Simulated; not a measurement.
# Hf4Cl: what a guessed cell relaxes into, part 2 of 4

Where does this trial cell of Hf4Cl go when cell and atoms are let free?

DFT PBE, scalar-relativistic, plane waves, PAW. The steps go on from the part before.

## (3) A loose first relaxation

File input.yaml:

```yaml
crystal:
  lattice:
    - [4.76112207, 0.0, 0.0]
    - [0.0, 4.76112207, 0.0]
    - [0.0, 0.0, 4.76112207]
  atoms:
    - { symbol: Hf, position: [0.0, 0.5, 0.5] }
    - { symbol: Hf, position: [0.5, 0.0, 0.5] }
    - { symbol: Hf, position: [0.5, 0.5, 0.0] }
    - { symbol: Hf, position: [0.5, 0.5, 0.5] }
    - { symbol: Cl, position: [0.0, 0.0, 0.0] }
basis:
  ecutwfc: 420
kpoints:
  mp_grid: { grid: [4, 4, 4] }
hamiltonian:
  xc: pbe
scf:
  occupations: { method: gaussian, width: 0.1 }
  lower_state_search: "off"
output:
  forces: true
  stress: true
  eigenvalues: true
relax:
  adjacent_minimum: "off"
  f_tol: 0.04
  max_steps: 70
  cell: { stress_tol: 0.4 }
```

On the command line:

```sh
$ dft run input.yaml --threads 1 --pin off --max-ram 2560MiB --backend cpu --events-out ev --progress --plain --runs-dir out
```

The program printed:

```text
Warning: RAYON_NUM_THREADS=1 ignored (pool sized by the plan → 1); use --threads N
Engine: dft, x86_64-unknown-linux-gnu
Pseudopotentials: kind: paw
Pseudopotential: Hf, paw, valence charge 26, recommended cutoff 420 eV (normal), Hf.paw
Pseudopotential: Cl, paw, valence charge 7, recommended cutoff 420 eV (normal), Cl.paw
Functional definition: PBE
  parameter kappa = 0.804
  parameter beta = 0.06672455060314922
  exchange = pbe_x(kappa = kappa, mu = beta*pi^2/3)
  correlation = pbe_c(beta = beta)
Crystal: 5 atoms, lattice volume = 107.926 Å³
Basis set: ecut = 420 eV, 2103 PW (Γ), exchange–correlation on 64×64×64 points (8 copies of the dense FFT grid, shifted against one another)
Bands: 67, of which v1, the nominal top of the filled ones, is band 56 counted from 1 (55 counted from 0)
Symmetry: 48 space group operations
Space group: Pm-3m (ITA 221), of the structure as read, at distance tolerance 4.8e-5 Å
k-points: 10 of 64
Non-local potential: Hf, projectors of the file, l = 0: 3, l = 1: 2, l = 2: 2, l = 3: 3
Non-local potential: Cl, projectors of the file, l = 0: 2, l = 1: 2, l = 2: 2
PAW form: soft (Blöchl's): semilocal exchange-correlation on the pseudo side does not see the compensation charge
PAW one-centre angular grid: Hf, 590 points (default); XC on 64 Gauss nodes
PAW one-centre angular grid: Cl, 110 points (default); XC on 64 Gauss nodes
Initial density: superposition of atomic densities (neutral atoms: chi_scale 0, normalization atom), corrected by the library's trained network
Initial wavefunctions: pseudopotential atomic-orbital guess
Functional: x = pbe(κ = 0.804, μ = 0.2195149727645171), c = pbe(β = 0.06672455060314922)
SCF iter   1: F=—  HF=-63956.304025 eV  |F-HF|=—  |Δ(HF+E_count)|=         —  Δρ=2.07e-2  dr2=1.27e0  ethr=1.77e-3  ⟨swp⟩=5.6  Hψ=2237  notcnv=0
preconditioner: auto → Resta (q_TF=auto, 2.741 Å⁻¹)  ε∞=5.6  [insulator: Δε(μ)=0.104 eV  Ē_g=16.920 eV  σ=0.100 eV  W_gap=0.52  n_scr=32 (ndim 8)  ℏωp=36.3 eV  f_vac=0.000  D(μ)=6.57/eV (n_scr^D=80)  ε∞_Penn≈5.6]
SCF iter   2: F=—  HF=-63956.106870 eV  |F-HF|=—  |Δ(HF+E_count)|=   1.97e-1  Δρ=1.02e-2  dr2=3.09e-1  ethr=1.14e-3  ⟨swp⟩=2.0  Hψ=865  notcnv=0  defer=18
SCF iter   3: F=—  HF=-63956.069797 eV  |F-HF|=—  |Δ(HF+E_count)|=   3.71e-2  Δρ=2.95e-3  dr2=1.59e-2  ethr=2.78e-4  ⟨swp⟩=2.0  Hψ=890  notcnv=0  defer=23
SCF iter   4: F=—  HF=-63956.056221 eV  |F-HF|=—  |Δ(HF+E_count)|=   1.36e-2  Δρ=1.79e-3  dr2=5.79e-3  ethr=1.44e-5  ⟨swp⟩=3.6  Hψ=1642  notcnv=0  defer=31
SCF iter   5: F=—  HF=-63956.055575 eV  |F-HF|=—  |Δ(HF+E_count)|=   6.47e-4  Δρ=5.86e-4  dr2=5.20e-4  ethr=5.21e-6  ⟨swp⟩=2.3  Hψ=915  notcnv=0  defer=31
SCF iter   6: F=—  HF=-63956.055472 eV  |F-HF|=—  |Δ(HF+E_count)|=   1.02e-4  Δρ=1.45e-4  dr2=2.06e-5  ethr=4.68e-7  ⟨swp⟩=2.6  Hψ=1201  notcnv=0  defer=31
SCF iter   7: F=—  HF=-63956.055496 eV  |F-HF|=—  |Δ(HF+E_count)|=   2.34e-5  Δρ=1.08e-4  dr2=8.90e-6  ethr=1.86e-8  ⟨swp⟩=3.4  Hψ=1451  notcnv=0  defer=31
SCF iter   8: F=—  HF=-63956.055478 eV  |F-HF|=—  |Δ(HF+E_count)|=   1.75e-5  Δρ=3.21e-5  dr2=7.93e-7  ethr=8.02e-9  ⟨swp⟩=3.2  Hψ=1304  notcnv=0  defer=31
SCF iter   9: F=-63956.055478 eV  HF=-63956.055478 eV  |F-HF|=9.18e-9  |Δ(HF+E_count)|=   2.17e-7  Δρ=6.55e-6  dr2=3.89e-8  ethr=9.01e-11  ⟨swp⟩=12.6  Hψ=5422  notcnv=0
SCF 1 converged in 9 iterations: F = -63956.055478 eV  dr2 = 3.89e-8
relax step   1: F+E_penalty+E_count = -63956.05547846 eV  Δ(F+E_penalty+E_count) = +0.000e0 eV  max|allowed force component| = 5.401e-29 eV/Å  Δτ_max = 0.0000 Å  P = +27.955 GPa  Ω = 107.926 Å³  (9 SCF iters, dr2 threshold 1.00e-7 eV, accepted)
Crystal: 5 atoms, lattice volume = 124.493 Å³
Basis set: ecut = 420 eV, 2469 PW (Γ), exchange–correlation on 64×64×64 points (8 copies of the dense FFT grid, shifted against one another)
Initial density: handed on by an earlier stage of this run
Initial wavefunctions: those handed on with the density
SCF iter   1: F=—  HF=-63959.121045 eV  |F-HF|=—  |Δ(HF+E_count)|=         —  Δρ=3.62e-2  dr2=6.55e0  ethr=3.10e-3  ⟨swp⟩=8.2  Hψ=2818  notcnv=0
preconditioner: auto → Kerker (q_TF=auto, 2.677 Å⁻¹)  [metal: Δε(μ)=0.106 eV  Ē_g=16.402 eV  σ=0.100 eV  W_gap=0.46  n_scr=32 (ndim 8)  ℏωp=33.8 eV  f_vac=0.000  D(μ)=6.19/eV (n_scr^D=56)]
SCF iter   2: F=—  HF=-63958.391587 eV  |F-HF|=—  |Δ(HF+E_count)|=   7.29e-1  Δρ=2.00e-2  dr2=2.37e0  ethr=3.10e-3  ⟨swp⟩=1.9  Hψ=840  notcnv=0  defer=6
preconditioner: auto → Resta (q_TF=auto, 2.677 Å⁻¹)  ε∞=5.2  [insulator: Δε(μ)=0.162 eV  Ē_g=16.474 eV  σ=0.100 eV  W_gap=0.56  n_scr=32 (ndim 8)  ℏωp=33.8 eV  f_vac=0.000  D(μ)=8.75/eV (n_scr^D=92)  ε∞_Penn≈5.2]
SCF iter   3: F=—  HF=-63958.005262 eV  |F-HF|=—  |Δ(HF+E_count)|=   3.86e-1  Δρ=6.54e-3  dr2=1.02e-1  ethr=2.13e-3  ⟨swp⟩=2.1  Hψ=917  notcnv=0  defer=11
SCF iter   4: F=—  HF=-63957.958885 eV  |F-HF|=—  |Δ(HF+E_count)|=   4.64e-2  Δρ=4.73e-3  dr2=4.33e-2  ethr=9.23e-5  ⟨swp⟩=2.0  Hψ=1365  notcnv=0  defer=33
SCF iter   5: F=—  HF=-63957.944529 eV  |F-HF|=—  |Δ(HF+E_count)|=   1.44e-2  Δρ=1.80e-3  dr2=7.49e-3  ethr=3.90e-5  ⟨swp⟩=2.0  Hψ=1026  notcnv=0  defer=33
SCF iter   6: F=—  HF=-63957.942824 eV  |F-HF|=—  |Δ(HF+E_count)|=   1.71e-3  Δρ=5.44e-4  dr2=5.41e-4  ethr=6.75e-6  ⟨swp⟩=3.0  Hψ=1166  notcnv=0  defer=33
SCF iter   7: F=—  HF=-63957.942806 eV  |F-HF|=—  |Δ(HF+E_count)|=   1.74e-5  Δρ=3.14e-4  dr2=9.90e-5  ethr=4.87e-7  ⟨swp⟩=2.0  Hψ=1186  notcnv=0  defer=33
SCF iter   8: F=—  HF=-63957.942631 eV  |F-HF|=—  |Δ(HF+E_count)|=   1.75e-4  Δρ=8.38e-5  dr2=8.35e-6  ethr=8.91e-8  ⟨swp⟩=3.0  Hψ=1506  notcnv=0  defer=33
SCF iter   9: F=—  HF=-63957.942633 eV  |F-HF|=—  |Δ(HF+E_count)|=   2.16e-6  Δρ=2.35e-5  dr2=9.05e-7  ethr=7.52e-9  ⟨swp⟩=2.0  Hψ=1163  notcnv=0  defer=33
SCF iter  10: F=-63957.942634 eV  HF=-63957.942634 eV  |F-HF|=1.56e-8  |Δ(HF+E_count)|=   1.65e-7  Δρ=5.83e-6  dr2=5.57e-8  ethr=4.50e-10  ⟨swp⟩=10.4  Hψ=3099  notcnv=0
SCF 2 converged in 10 iterations: F = -63957.942634 eV  dr2 = 5.57e-8
relax step   2: F+E_penalty+E_count = -63957.94263360 eV  Δ(F+E_penalty+E_count) = -1.887e0 eV  max|allowed force component| = 1.500e-28 eV/Å  Δτ_max = 0.0000 Å  P = +10.661 GPa  Ω = 124.493 Å³  energy of the carried Pulay correction = -7.242e-3 eV  (10 SCF iters, dr2 threshold 5.00e-7 eV, accepted)
Crystal: 5 atoms, lattice volume = 137.461 Å³
Basis set: ecut = 420 eV, 2721 PW (Γ), exchange–correlation on 64×64×64 points (8 copies of the dense FFT grid, shifted against one another)
iter 1 solved again at ethr=2.38e-3 eV; its pass at ethr=3.10e-3 eV (dr2=2.64e0 eV) is discarded
SCF iter   1: F=—  HF=-63958.954958 eV  |F-HF|=—  |Δ(HF+E_count)|=         —  Δρ=2.18e-2  dr2=2.65e0  ethr=2.38e-3  ⟨swp⟩=1.0  Hψ=2966  notcnv=0
preconditioner: auto → Kerker (q_TF=auto, 2.633 Å⁻¹)  [metal: Δε(μ)=0.078 eV  Ē_g=16.330 eV  σ=0.100 eV  W_gap=0.37  n_scr=32 (ndim 8)  ℏωp=32.1 eV  f_vac=0.008  D(μ)=9.27/eV (n_scr^D=92)]
SCF iter   2: F=—  HF=-63958.673542 eV  |F-HF|=—  |Δ(HF+E_count)|=   2.81e-1  Δρ=1.22e-2  dr2=1.01e0  ethr=2.38e-3  ⟨swp⟩=1.5  Hψ=702  notcnv=0
preconditioner: auto → Resta (q_TF=auto, 2.633 Å⁻¹)  ε∞=4.9  [insulator: Δε(μ)=0.128 eV  Ē_g=16.322 eV  σ=0.100 eV  W_gap=0.53  n_scr=32 (ndim 8)  ℏωp=32.1 eV  f_vac=0.008  D(μ)=7.94/eV (n_scr^D=80)  ε∞_Penn≈4.9]
SCF iter   3: F=—  HF=-63958.552515 eV  |F-HF|=—  |Δ(HF+E_count)|=   1.21e-1  Δρ=4.94e-3  dr2=5.59e-2  ethr=9.07e-4  ⟨swp⟩=2.0  Hψ=1253  notcnv=0  defer=27
SCF iter   4: F=—  HF=-63958.471932 eV  |F-HF|=—  |Δ(HF+E_count)|=   8.06e-2  Δρ=2.88e-3  dr2=2.63e-2  ethr=5.04e-5  ⟨swp⟩=2.0  Hψ=1168  notcnv=0  defer=27
SCF iter   5: F=—  HF=-63958.468218 eV  |F-HF|=—  |Δ(HF+E_count)|=   3.71e-3  Δρ=1.55e-3  dr2=2.54e-3  ethr=2.37e-5  ⟨swp⟩=2.0  Hψ=1200  notcnv=0  defer=27
SCF iter   6: F=—  HF=-63958.464069 eV  |F-HF|=—  |Δ(HF+E_count)|=   4.15e-3  Δρ=4.52e-4  dr2=3.72e-4  ethr=2.29e-6  ⟨swp⟩=2.0  Hψ=1200  notcnv=0  defer=27
SCF iter   7: F=—  HF=-63958.463746 eV  |F-HF|=—  |Δ(HF+E_count)|=   3.23e-4  Δρ=2.19e-4  dr2=5.56e-5  ethr=3.35e-7  ⟨swp⟩=2.2  Hψ=1231  notcnv=0  defer=25
SCF iter   8: F=—  HF=-63958.464234 eV  |F-HF|=—  |Δ(HF+E_count)|=   4.89e-4  Δρ=7.69e-5  dr2=7.82e-6  ethr=5.01e-8  ⟨swp⟩=2.0  Hψ=1202  notcnv=0  defer=25
SCF iter   9: F=—  HF=-63958.464221 eV  |F-HF|=—  |Δ(HF+E_count)|=   1.32e-5  Δρ=1.76e-5  dr2=3.24e-7  ethr=4.50e-10  ⟨swp⟩=9.0  Hψ=4083  notcnv=0
SCF iter  10: F=-63958.464220 eV  HF=-63958.464220 eV  |F-HF|=8.92e-9  |Δ(HF+E_count)|=   8.29e-7  Δρ=6.24e-6  dr2=3.65e-8  ethr=2.92e-10  ⟨swp⟩=4.9  Hψ=2678  notcnv=0
SCF 3 converged in 10 iterations: F = -63958.464220 eV  dr2 = 3.65e-8
relax step   3: F+E_penalty+E_count = -63958.46422019 eV  Δ(F+E_penalty+E_count) = -5.216e-1 eV  max|allowed force component| = 2.209e-29 eV/Å  Δτ_max = 0.0000 Å  P = +2.883 GPa  Ω = 137.461 Å³  energy of the carried Pulay correction = -1.223e-2 eV  (10 SCF iters, dr2 threshold 5.00e-7 eV, accepted)
[... 14 lines left out ...]
relax step   4: F+E_penalty+E_count = -63958.51624847 eV  Δ(F+E_penalty+E_count) = -5.203e-2 eV  max|allowed force component| = 4.876e-29 eV/Å  Δτ_max = 0.0000 Å  P = -0.568 GPa  Ω = 145.525 Å³  energy of the carried Pulay correction = -1.509e-2 eV  (9 SCF iters, dr2 threshold 5.00e-7 eV, accepted)
[... 11 lines left out ...]
relax step   5: F+E_penalty+E_count = -63958.51937262 eV  Δ(F+E_penalty+E_count) = -3.124e-3 eV  max|allowed force component| = 6.074e-29 eV/Å  Δτ_max = 0.0000 Å  P = +0.018 GPa  Ω = 144.019 Å³  energy of the carried Pulay correction = -1.457e-2 eV  (6 SCF iters, dr2 threshold 5.00e-7 eV, accepted)
Basis set: ecut = 420 eV, 2801 PW (Γ), exchange–correlation on 72×72×72 points (8 copies of the dense FFT grid, shifted against one another)
Initial wavefunctions: pseudopotential atomic-orbital guess (no wavefunctions were taken with the density)
iter 1 solved again at ethr=7.35e-8 eV; its pass at ethr=3.10e-3 eV (dr2=8.16e-5 eV) is discarded
SCF iter   1: F=—  HF=-63958.545564 eV  |F-HF|=—  |Δ(HF+E_count)|=         —  Δρ=4.51e-4  dr2=4.97e-5  ethr=7.35e-8  ⟨swp⟩=3.9  Hψ=4257  notcnv=0
preconditioner: auto → LDOS  [metal: Δε(μ)=0.071 eV  Ē_g=11.415 eV  σ=0.100 eV  W_gap=0.35  n_scr=32 (ndim 8)  ℏωp=27.5 eV  f_vac=0.019  D(μ)=7.84/eV (n_scr^D=80)  β→1.0]
SCF iter   2: F=—  HF=-63958.546521 eV  |F-HF|=—  |Δ(HF+E_count)|=   9.57e-4  Δρ=7.68e-4  dr2=7.01e-4  ethr=4.48e-8  ⟨swp⟩=4.0  Hψ=1885  notcnv=0
SCF iter   3: F=—  HF=-63958.545105 eV  |F-HF|=—  |Δ(HF+E_count)|=   1.42e-3  Δρ=1.27e-4  dr2=1.72e-5  ethr=4.48e-8  ⟨swp⟩=4.1  Hψ=1754  notcnv=0
SCF iter   4: F=—  HF=-63958.545233 eV  |F-HF|=—  |Δ(HF+E_count)|=   1.29e-4  Δρ=2.12e-5  dr2=3.72e-7  ethr=1.55e-8  ⟨swp⟩=2.0  Hψ=1227  notcnv=0
SCF iter   5: F=—  HF=-63958.545228 eV  |F-HF|=—  |Δ(HF+E_count)|=   4.90e-6  Δρ=1.28e-5  dr2=2.82e-7  ethr=3.35e-10  ⟨swp⟩=3.1  Hψ=1334  notcnv=0
SCF iter   6: F=—  HF=-63958.545228 eV  |F-HF|=—  |Δ(HF+E_count)|=   7.17e-9  Δρ=4.66e-6  dr2=5.08e-8  ethr=2.54e-10  ⟨swp⟩=2.0  Hψ=846  notcnv=0
SCF iter   7: F=-63958.545228 eV  HF=-63958.545228 eV  |F-HF|=3.43e-9  |Δ(HF+E_count)|=   2.87e-9  Δρ=1.14e-6  dr2=2.71e-9  ethr=2.88e-12  ⟨swp⟩=4.4  Hψ=3206  notcnv=0
SCF 6 converged in 7 iterations: F = -63958.545228 eV  dr2 = 2.71e-9
relax step   6: F+E_penalty+E_count = -63958.54522838 eV  Δ(F+E_penalty+E_count) = -2.586e-2 eV  max|allowed force component| = 2.495e-29 eV/Å  Δτ_max = 0.0000 Å  P = +0.299 GPa  Ω = 144.019 Å³  stress off target by 2.99e-1 GPa  SCF on the basis re-selected at this cell (its energy is not comparable with the rows above)  (7 SCF iters)
basis re-selected at this cell: Δ(F+E_penalty+E_count) = -2.586e-2 eV, ΔP = +0.281 GPa vs the last step (what re-selecting the basis moved, of the pressure what is left beyond the Pulay correction that the steps carried, after the strain that the cell walked since its last selection, with what the two solves' SCF thresholds leave and, on support functions, any second-order correction that the steps lacked; it is no measure of the basis error at this ecutwfc). The dense FFT grid was sized anew with the basis: this SCF ran on 36×36×36 points, the steps before it on 32×32×32, so part of this shift can come from that change (see relax.cell in the input reference). This SCF's stress stands 2.99e-1 GPa from its target on what of the cell is left free (relax.cell.stress_tol is 4.00e-1 GPa) and its largest allowed force component is 2.50e-29 eV/Å (relax.f_tol is 4.00e-2 eV/Å): within both
SCF converged after 7 iterations
Free energy (F): -63958.545228 eV
Harris-Foulkes:  -63958.545228 eV  (|F-HF|=3.43e-9)
Internal energy: -63958.506046 eV  (E = F + TS)
E sigma→0 (E₀):  -63958.525637 eV
Entropy (-TS):   -0.039182 eV (-7.836 meV/atom)
Fermi energy:    12.425139 eV
--- Per-component energies (eV) ---
  E_band       = -623.294362
  E_kinetic    = 1862.081263
  E_local      = -28783.776577  (includes V_loc(G=0)·N_el)
  E_nonlocal   = -4948.092344
  E_hartree    = 13371.826603
  E_xc         = -1305.427003
  E_vxc        = -1183.758844  (∫ρ·V_xc dr)
  E_paw        = -28371.649056  (= ΣΔE_a)
  E_vpaw       = 5686.598212  (= ΣTr[D̂ρ^β])
  E_aug_tail   = 0.000089  (compensation charges beyond the density's cutoff)
  E_ewald      = -15783.469021
  E_smearing   = -0.039182  (= −TS)
  E_closure    = -0.000000  (closes the sum)
  Σ components = -63958.545228   (vs F -63958.545228, Δ=0.00e0)
--- Forces (eV/Å), atoms counted from 1 ---
  atom   1  Hf    -0.00000000    -0.00000000    -0.00000000
  atom   2  Hf    -0.00000000    -0.00000000     0.00000000
  atom   3  Hf    -0.00000000    -0.00000000    -0.00000000
  atom   4  Hf    -0.00000000     0.00000000     0.00000000
  atom   5  Cl    -0.00000000     0.00000000     0.00000000
  max |Σ_I F_I| component: 8.97e-29 eV/Å
--- Stress (GPa, compression-positive) ---
        0.299311       0.000000      -0.000000
        0.000000       0.299311       0.000000
       -0.000000       0.000000       0.299311
  P = ⅓ Tr σ = 0.2993 GPa (2.993 kbar)
--- Band table (eV; the first three rows and the last of 10) ---
  k-point 0: bands = ["-50.4216", "-50.4047", "-50.4047", "-47.9740", "-19.3558", "-19.3558", "-19.3558", "-19.1111", "-19.1111", "-19.1111", "-19.0734", "-19.0734", "-19.0734", "-16.4189", "-16.4189", "-16.4189", "-2.8266", "-0.4807", "-0.4807", "-0.4807", "-0.4767", "-0.4767", "-0.4767", "-0.3774", "-0.3665", "-0.3665", "-0.3665", "-0.3638", "-0.3638", "-0.3283", "-0.3283", "-0.3283", "-0.3233", "-0.3233", "-0.3233", "-0.3104", "-0.3104", "-0.3104", "1.9881", "1.9881", "1.9881", "1.9949", "1.9949", "1.9949", "2.0105", "7.0581", "8.7712", "8.7712", "8.7712", "9.9122", "9.9122", "9.9122", "10.2905", "10.2905", "11.4227", "11.8113", "11.8113", "14.0990", "14.0990", "14.0990", "14.8824", "14.8824", "14.8824", "15.7862", "15.9870", "15.9870", "15.9870"]
  k-point 1: bands = ["-50.4191", "-50.4057", "-50.4047", "-47.9765", "-19.3432", "-19.3432", "-19.2163", "-19.1138", "-19.1138", "-19.1115", "-19.0822", "-19.0822", "-19.0368", "-16.6598", "-16.4218", "-16.4218", "-2.8174", "-0.4806", "-0.4801", "-0.4801", "-0.4772", "-0.4772", "-0.4767", "-0.3757", "-0.3663", "-0.3663", "-0.3661", "-0.3656", "-0.3638", "-0.3281", "-0.3281", "-0.3281", "-0.3245", "-0.3245", "-0.3239", "-0.3172", "-0.3110", "-0.3110", "1.9758", "1.9858", "1.9858", "1.9929", "1.9929", "1.9945", "2.0102", "7.1737", "8.6835", "8.6835", "8.8188", "9.9756", "10.3894", "10.3894", "10.4681", "10.5535", "11.8403", "12.0221", "12.3139", "13.7212", "13.7212", "13.8214", "13.8824", "14.2994", "14.2994", "14.9395", "15.9883", "16.1057", "16.4877"]
  k-point 2: bands = ["-50.4160", "-50.4072", "-50.4047", "-47.9790", "-19.3294", "-19.3294", "-19.1410", "-19.1189", "-19.1189", "-19.1118", "-19.0899", "-19.0899", "-18.8964", "-16.9393", "-16.4247", "-16.4247", "-2.8082", "-0.4804", "-0.4787", "-0.4787", "-0.4785", "-0.4785", "-0.4768", "-0.3730", "-0.3684", "-0.3660", "-0.3660", "-0.3657", "-0.3638", "-0.3277", "-0.3277", "-0.3260", "-0.3260", "-0.3259", "-0.3256", "-0.3246", "-0.3115", "-0.3115", "1.9648", "1.9824", "1.9824", "1.9920", "1.9920", "1.9942", "2.0099", "7.1620", "8.6177", "8.6177", "9.2894", "10.0437", "10.2752", "10.6438", "11.1488", "11.1488", "12.4309", "12.5042", "12.5919", "12.5919", "12.8707", "13.6725", "13.8280", "14.0934", "14.5362", "14.5362", "15.8047", "15.9896", "16.0925"]
  k-point 9: bands = ["-50.4072", "-50.4072", "-50.4072", "-47.9890", "-19.1628", "-19.1628", "-19.1628", "-19.0760", "-19.0760", "-19.0760", "-18.9568", "-18.8658", "-18.8658", "-16.9602", "-16.9602", "-16.9602", "-2.7966", "-0.4810", "-0.4810", "-0.4810", "-0.4764", "-0.4764", "-0.4764", "-0.3711", "-0.3711", "-0.3690", "-0.3690", "-0.3690", "-0.3535", "-0.3388", "-0.3388", "-0.3388", "-0.3262", "-0.3262", "-0.3246", "-0.3154", "-0.3154", "-0.3154", "1.9586", "1.9586", "1.9586", "1.9838", "1.9838", "1.9838", "2.0088", "8.4551", "8.4551", "8.4551", "10.1937", "10.1937", "10.1937", "11.6666", "12.2679", "12.9213", "12.9213", "12.9213", "12.9593", "12.9593", "12.9593", "14.2211", "14.2211", "14.2211", "14.7015", "14.7015", "15.0390", "15.0390", "15.6848"]
--- Relaxed structure (5 steps of the walk, 5 accepted, 1 SCFs on fresh bases) ---
  F+E_penalty+E_count = -63958.54522838 eV   max|allowed force component| = 2.495e-29 eV/Å   (the final SCF, on the basis selected at the relaxed cell)
  cell:  # Å, volume = 144.0194 Å³
    - [5.241717956918204, -5.2682208687092516e-33, 1.2197556314452493e-33]
    - [-5.2682208687092516e-33, 5.241717956918204, -2.5679065925163143e-34]
    - [1.9259299443872363e-34, -2.5679065925163143e-34, 5.241717956918204]
  atoms:
    - { symbol: Hf, position: [-1.3062359437501546e-36, 0.5, 0.5] }
    - { symbol: Hf, position: [0.5, 2.0120247187185633e-36, 0.5] }
    - { symbol: Hf, position: [0.5, 0.5, -1.264099300699235e-37] }
    - { symbol: Hf, position: [0.5, 0.5, 0.5] }
    - { symbol: Cl, position: [3.7501612569506e-36, -4.571825801928037e-36, -2.1068321659162453e-38] }
```

It took 67 s on 1 thread of AMD EPYC, shared host; peak memory 0.49 GiB.

The steps of the relaxation:

| step | energy from step 1 (eV/cell) | largest force component (eV/Å) | pressure (GPa) | volume (Å³) |
| --- | --- | --- | --- | --- |
| 1 | 0.0000 | 0.0000 | 27.96 | 107.93 |
| 2 | -1.8872 | 0.0000 | 10.66 | 124.49 |
| 3 | -2.4087 | 0.0000 | 2.88 | 137.46 |
| 4 | -2.4608 | 0.0000 | -0.57 | 145.53 |
| 5 | -2.4639 | 0.0000 | 0.02 | 144.02 |
| 6 | -2.4898 | 0.0000 | 0.30 | 144.02 |

Step 1 is the start. Step 6 repeats the geometry before it on a plane-wave basis chosen anew for that cell, so its energy need not be comparable with the rows above.

|  | before | after | change |
| --- | --- | --- | --- |
| a (Å) | 4.761 | 5.242 | +10.1 % |
| b (Å) | 4.761 | 5.242 | +10.1 % |
| c (Å) | 4.761 | 5.242 | +10.1 % |
| volume (Å³/atom) | 21.59 | 28.80 | +33.4 % |
| shortest distance (Å) | 2.381 | 2.621 | +10.1 % |
| space group (0.01 Å) | Pm-3m | Pm-3m | same |

The run keeps the 48 symmetry operations of the start, so it could not have lowered the symmetry.

(Part 2 of 4 ends here.)
